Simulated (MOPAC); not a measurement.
# PM6-DH+ run of C2H8OSi (SMILES CC[SiH2]O)

Aim: the adiabatic ionisation energy of C2H8OSi at PM6-DH+, from 2 runs. 

Program for the calculation: MOPAC 23.2.5.

9 further runs of the same task are left out: 9 set aside as unsound or not needed.

## Step 1: Starting point

C2H8OSi has 12 atoms, charge 0, and is taken as a singlet. SMILES: `CC[SiH2]O`. All atoms were displaced at random from a relaxed shape. The run starts from this shape.

Bond lengths: C1–C2 1.500 Å, C2–Si3 1.869 Å, Si3–O4 1.633 Å, C1–H5 1.104 Å, C1–H6 1.091 Å, C1–H7 1.104 Å, C2–H8 1.094 Å, C2–H9 1.092 Å, Si3–H10 1.503 Å, Si3–H11 1.489 Å, O4–H12 0.974 Å. Some angles: C1–C2–Si3 113.8°, C2–Si3–O4 112.8°, C1–C2–H8 110.1°, C1–C2–H9 110.7°, Si3–C2–H8 106.8°, Si3–C2–H9 108.2°, C2–C1–H5 113.1°, C2–C1–H6 112.3°, C2–C1–H7 113.4°, C2–Si3–H10 108.0°.

## Step 2: A geometry optimisation at PM6-DH+

Input file mol.mop:

```
PM6-DH+ CYCLES=300 BONDS PRECISE GNORM=0.02 DISP AUX(PRECISION=6) T=10M THREADS=1
optimise of C2H8OSi
CC[SiH2]O
C     -1.443870 1    -0.306692 1    -0.115707 1
C     -0.193958 1    -0.594097 1     0.663124 1
Si     1.348763 1     0.149011 1    -0.084801 1
O      1.267286 1     1.774998 1    -0.215845 1
H     -1.409969 1    -0.696872 1    -1.148303 1
H     -1.644072 1     0.762340 1    -0.198791 1
H     -2.346395 1    -0.774665 1     0.314424 1
H     -0.280425 1    -0.189983 1     1.675536 1
H     -0.039809 1    -1.670153 1     0.762820 1
H      1.552945 1    -0.471477 1    -1.438442 1
H      2.540224 1    -0.126848 1     0.763833 1
H      0.752084 1     2.139525 1    -0.957799 1
```

Launch:

```console
$ mopac mol.mop
```

mol.out:

```text
MOPAC v23.2.5
PM6-DH+ CALCULATION RESULTS
[...]
 *  GNORM      - EXIT WHEN GRADIENT NORM DROPS BELOW 0.020
[...]
           Empirical Formula: C2 H8 O Si  =    12 atoms
      MOLECULAR POINT GROUP   :   C1
[...]
          *                 WARNING                   *
          *                                           *
[...]
          *              END OF WARNING               *
          *                                           *
[...]
 CYCLE:     1 TIME:   0.008 TIME LEFT: 10.00M  GRAD.:    79.522 HEAT: -84.23712
[...]
 CYCLE:    72 TIME:   0.008 TIME LEFT:  9.99M  GRAD.:     0.010 HEAT: -96.73313
[...]
     SCF FIELD WAS ACHIEVED
[...]
                              SUM =        -96.73313 KCAL/MOL = FINAL HEAT OF FORMATION
          TOTAL ENERGY            =       -720.28722 EV
          ELECTRONIC ENERGY       =      -2317.08293 EV
          CORE-CORE REPULSION     =       1596.79570 EV
          COSMO AREA              =        120.92 SQUARE ANGSTROMS
          COSMO VOLUME            =        109.93 CUBIC ANGSTROMS
          GRADIENT NORM           =          0.01016          =       0.00293 PER ATOM
          IONIZATION POTENTIAL    =          9.971165 EV
          HOMO LUMO ENERGIES (EV) =         -9.971  0.522
          NO. OF FILLED LEVELS    =         13
          MOLECULAR WEIGHT        =         76.1701         POINT GROUP:  C1
[...]
              NET ATOMIC CHARGES AND DIPOLE CONTRIBUTIONS
  ATOM NO.   TYPE          CHARGE      No. of ELECS.   s-Pop       p-Pop       d-Pop
    1          C          -0.385824        4.3858     1.07020     3.31563
    2          C          -0.515757        4.5158     1.08380     3.43195
    3         Si           0.307691        3.6923     1.12577     1.54765     1.01889
    4          O          -0.518088        6.5181     1.53872     4.97937
    5          H           0.139864        0.8601     0.86014
    6          H           0.136157        0.8638     0.86384
    7          H           0.132217        0.8678     0.86778
    8          H           0.166522        0.8335     0.83348
    9          H           0.171678        0.8283     0.82832
   10          H           0.008110        0.9919     0.99189
   11          H           0.008553        0.9914     0.99145
   12          H           0.348875        0.6511     0.65112
 DIPOLE           X         Y         Z       TOTAL
 POINT-CHG.     0.376     0.201    -0.160     0.456
 HYBRID        -1.120     0.773     0.276     1.388
 SUM           -0.743     0.974     0.116     1.230
[...]
 * JOB ENDED NORMALLY *
[...]
```

Run time: 0.54 s. Hardware: 1 thread of Intel Xeon Platinum 8259CL at 2.50GHz (Skylake/Cascade Lake), shared host.

Steps, from the record of the run:

```
step  energy from the first frame kept (eV)  largest force (eV/Å)
   0                                 0.0000                2.2605
   3                                -0.1975                2.0993
   6                                -0.3817                1.0376
   9                                -0.4801                0.3025
  12                                -0.5103                0.2669
  15                                -0.5186                0.1218
  18                                -0.5276                0.0861
  21                                -0.5332                0.0792
  24                                -0.5363                0.0805
  27                                -0.5389                0.0385
  30                                -0.5396                0.0262
  33                                -0.5400                0.0259
  36                                -0.5404                0.0332
  39                                -0.5407                0.0162
  42                                -0.5408                0.0201
  45                                -0.5412                0.0368
  48                                -0.5417                0.0132
  51                                -0.5418                0.0043
  54                                -0.5418                0.0034
  57                                -0.5418                0.0030
  60                                -0.5418                0.0092
  63                                -0.5419                0.0042
  66                                -0.5419                0.0007
  69                                -0.5419                0.0005
  71                                -0.5419                0.0002
```

After the run. Bond lengths: C1–C2 1.524 Å, C2–Si3 1.856 Å, Si3–O4 1.587 Å, C1–H5 1.099 Å, C1–H6 1.098 Å, C1–H7 1.098 Å, C2–H8 1.114 Å, C2–H9 1.123 Å, Si3–H10 1.455 Å, Si3–H11 1.456 Å, O4–H12 0.887 Å. Some angles: C1–C2–Si3 116.9°, C2–Si3–O4 114.6°, C1–C2–H8 109.8°, C1–C2–H9 110.1°, Si3–C2–H8 109.9°, Si3–C2–H9 104.0°, C2–C1–H5 112.3°, C2–C1–H6 112.0°, C2–C1–H7 110.8°, C2–Si3–H10 110.8°.

## Step 3: The doublet cation: a structure relaxation at PM6-DH+

Input file run.mop:

```
PM6-DH+ DISP DOUBLET CHARGE=1 UHF CYCLES=300 GNORM=0.05 THREADS=1 AUX(PRECISION=6)
PM6-DH+ optimise

C -1.504253 1 -0.368137 1 -0.113874 1
C -0.204277 1 -0.552556 1 0.660634 1
Si 1.335072 1 0.152655 1 -0.099687 1
O 1.282538 1 1.715750 1 -0.371195 1
H -1.431681 1 -0.740831 1 -1.144719 1
H -1.805529 1 0.686128 1 -0.165764 1
H -2.326455 1 -0.914348 1 0.367149 1
H -0.325292 1 -0.168768 1 1.699491 1
H 0.024923 1 -1.646332 1 0.775279 1
H 1.615059 1 -0.479027 1 -1.379617 1
H 2.436872 1 -0.067861 1 0.825793 1
H 1.192261 1 2.588438 1 -0.504540 1
```

Launch:

```console
$ mopac run.mop
```

run.out:

```text
MOPAC v23.2.5
PM6-DH+ CALCULATION RESULTS
[...]
 *  GNORM      - EXIT WHEN GRADIENT NORM DROPS BELOW 0.050
[...]
           Empirical Formula: C2 H8 O Si  =    12 atoms
      MOLECULAR POINT GROUP   :   C1
[...]
          *                 WARNING                   *
          *                                           *
[...]
          *              END OF WARNING               *
          *                                           *
[...]
 CYCLE:     1 TIME:   0.023 TIME LEFT:  2.00D  GRAD.:   157.602 HEAT:  123.5107
[...]
 CYCLE:   179 TIME:   0.008 TIME LEFT:  2.00D  GRAD.:     0.044 HEAT:  106.9926
[...]
     SCF FIELD WAS ACHIEVED
[...]
                              SUM =        106.99259 KCAL/MOL = FINAL HEAT OF FORMATION
          TOTAL ENERGY            =       -711.45310 EV
          ELECTRONIC ENERGY       =      -2300.11179 EV
          CORE-CORE REPULSION     =       1588.65868 EV
          COSMO AREA              =        123.42 SQUARE ANGSTROMS
          COSMO VOLUME            =        112.89 CUBIC ANGSTROMS
          GRADIENT NORM           =          0.04388          =       0.01267 PER ATOM
          IONIZATION POTENTIAL    =         15.520094 EV
          ALPHA SOMO LUMO (EV)    =        -15.520 -4.795
          BETA  SOMO LUMO (EV)    =        -15.837 -7.435
          NO. OF ALPHA ELECTRONS  =         13
          NO. OF BETA  ELECTRONS  =         12
          MOLECULAR WEIGHT        =         76.1701         POINT GROUP:  C1
[...]
              NET ATOMIC CHARGES AND DIPOLE CONTRIBUTIONS
  ATOM NO.   TYPE          CHARGE      No. of ELECS.   s-Pop       p-Pop       d-Pop
    1          C          -0.483040        4.4830     1.08040     3.40264
    2          C          -0.251593        4.2516     1.13971     3.11188
    3         Si           0.754568        3.2454     1.10542     1.29601     0.84400
    4          O          -0.505480        6.5055     1.55175     4.95373
    5          H           0.208157        0.7918     0.79184
    6          H           0.200962        0.7990     0.79904
    7          H           0.241996        0.7580     0.75800
    8          H           0.213058        0.7869     0.78694
    9          H           0.211510        0.7885     0.78849
   10          H           0.014858        0.9851     0.98514
   11          H           0.008491        0.9915     0.99151
   12          H           0.386513        0.6135     0.61349
 DIPOLE           X         Y         Z       TOTAL
 POINT-CHG.    -0.095    -1.157     0.442     1.242
 HYBRID        -0.867     0.583     0.413     1.124
 SUM           -0.963    -0.574     0.855     1.410
[...]
                    (S**2)  =    0.753221
[...]
 * JOB ENDED NORMALLY *
[...]
```

It took 1.8 s on 1 thread of Intel Xeon Platinum 8259CL at 2.50GHz (Skylake/Cascade Lake), shared host.

The path in brief:

```
step  energy from the first frame kept (eV)  largest force (eV/Å)
   0                                 0.0000                4.9128
   8                                -0.6897                0.6407
  16                                -0.7104                0.0482
  24                                -0.7126                0.0297
  32                                -0.7135                0.0174
  40                                -0.7146                0.0135
  48                                -0.7149                0.0071
  56                                -0.7151                0.0120
  64                                -0.7154                0.0105
  72                                -0.7155                0.0042
  80                                -0.7155                0.0047
  88                                -0.7160                0.0445
  96                                -0.7162                0.0021
 104                                -0.7162                0.0014
 112                                -0.7162                0.0028
 120                                -0.7162                0.0216
 128                                -0.7162                0.0057
 136                                -0.7162                0.0054
 144                                -0.7162                0.0020
 152                                -0.7162                0.0013
 160                                -0.7162                0.0030
 168                                -0.7163                0.0026
 176                                -0.7163                0.0025
 178                                -0.7163                0.0009
```

After the run. Bond lengths: C1–C2 1.458 Å, C2–Si3 2.074 Å, Si3–O4 1.566 Å, C1–H5 1.109 Å, C1–H6 1.107 Å, C1–H7 1.128 Å, C2–H8 1.125 Å, C2–H9 1.120 Å, Si3–H10 1.445 Å, Si3–H11 1.445 Å, O4–H12 0.919 Å. Some angles: C1–C2–Si3 115.2°, C2–Si3–O4 108.6°, C1–C2–H8 117.4°, C1–C2–H9 117.3°, Si3–C2–H8 88.7°, Si3–C2–H9 93.2°, C2–C1–H5 115.6°, C2–C1–H6 116.0°, C2–C1–H7 108.6°, C2–Si3–H10 98.9°.

## Step 4: Results

At PM6-DH+:

| quantity | value |
| --- | --- |
| run 1, PM6-DH+: total energy at the end | -26.47007 Eh |
| run 1, PM6-DH+: dipole moment | 1.23 D |
| run 1, PM6-DH+: HOMO energy | -9.97 eV |
| run 1, PM6-DH+: LUMO energy | 0.52 eV |
| run 1, PM6-DH+: HOMO–LUMO gap | 10.49 eV |
| run 1, PM6-DH+: dispersion energy | -1.99 kJ/mol |
| run 1, PM6-DH+: heat of formation | -96.7 kcal/mol |
| doublet cation: total energy at the end | -26.14542 Eh |
| doublet cation: HOMO energy (over α and β) | -15.52 eV |
| doublet cation: LUMO energy (over α and β) | -7.43 eV |
| doublet cation: dispersion energy | -1.96 kJ/mol |
| doublet cation: heat of formation | 107.0 kcal/mol |
| doublet cation: ⟨S²⟩ | 0.753 |
| adiabatic ionisation energy (to the doublet cation, no zero-point term) | 8.834 eV |

What this shows: The adiabatic ionisation energy (to the doublet cation, no zero-point term) is 8.83 eV (204 kcal/mol). The optimisation (run 1, PM6-DH+) took 71 steps and changed the energy by -0.542 eV. The optimisation (doublet cation) took 178 steps and changed the energy by -0.716 eV.
